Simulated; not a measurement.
# CeH2: the cost of one run

Computed, not measured: unnamed code, DFT, r2SCAN, no spin polarisation, plane waves, PAW.

## 1. The system as given

The structure is cubic, space group Fm-3m (No. 225). Conventional cell: a = 5.617 Å, b = 5.617 Å, c = 5.617 Å, α = 90.00°, β = 90.00°, γ = 90.00°. Around Ce (site symmetry m-3m) lie 8 H at 2.43 Å. Around H (site symmetry -43m) lie 4 Ce at 2.43 Å.

As a file:

```
Ce H
1.0
     0.00000    2.80859    2.80859
     2.80859    0.00000    2.80859
     2.80859    2.80859    0.00000
Ce H
1 2
Direct
  0.00000 0.00000 0.00000
  0.25000 0.25000 0.25000
  0.75000 0.75000 0.75000
```

It is a restart: the density comes from an earlier run on this cell.

## 2. Self-consistent run

Input file input.yaml:

```yaml
crystal:
  lattice:
    - [0.0, 2.808586, 2.808586]
    - [2.808586, 0.0, 2.808586]
    - [2.808586, 2.808586, 0.0]
  atoms:
    - { symbol: Ce, position: [0.0, 0.0, 0.0] }
    - { symbol: H, position: [0.25, 0.25, 0.25] }
    - { symbol: H, position: [0.75, 0.75, 0.75] }
kpoints:
  mp_grid: { grid: [7, 7, 7], shift: [0, 0, 0] }
  band_path:
    path:
      - [0.0, 0.0, 0.0]
      - [0.5, 0.0, 0.5]
      - [0.625, 0.25, 0.625]
      - [0.375, 0.375, 0.75]
      - [0.0, 0.0, 0.0]
      - [0.5, 0.5, 0.5]
      - [0.5, 0.25, 0.75]
      - [0.5, 0.0, 0.5]
    npoints: 8
magnetization:
  spin_polarized: false
scf:
  occupations: { method: gaussian, width: 0.0886 }
  lower_state_search: "off"
  max_iter: 200
hamiltonian:
  pseudopotentials: { kind: paw }
  xc: r2scan
basis:
  ecutwfc: 500
  fft_grid_basis: typed
output:
  forces: true
  stress: true
  eigenvalues: true
  bader: true
  populations: true
  elf: true
  write_potential: true
  volumetric_format: npy
  dos:
    e_range: [-12, 8]
    de: 0.05
    projected: { site_lists: { Ce: [Ce], H: [H] } }
checkpoint:
  read: saved_state
```

Q: Estimate wall time and peak memory on 1 thread of an Arm CPU, shared host.

About 16 s, with a peak of 0.4 GiB.
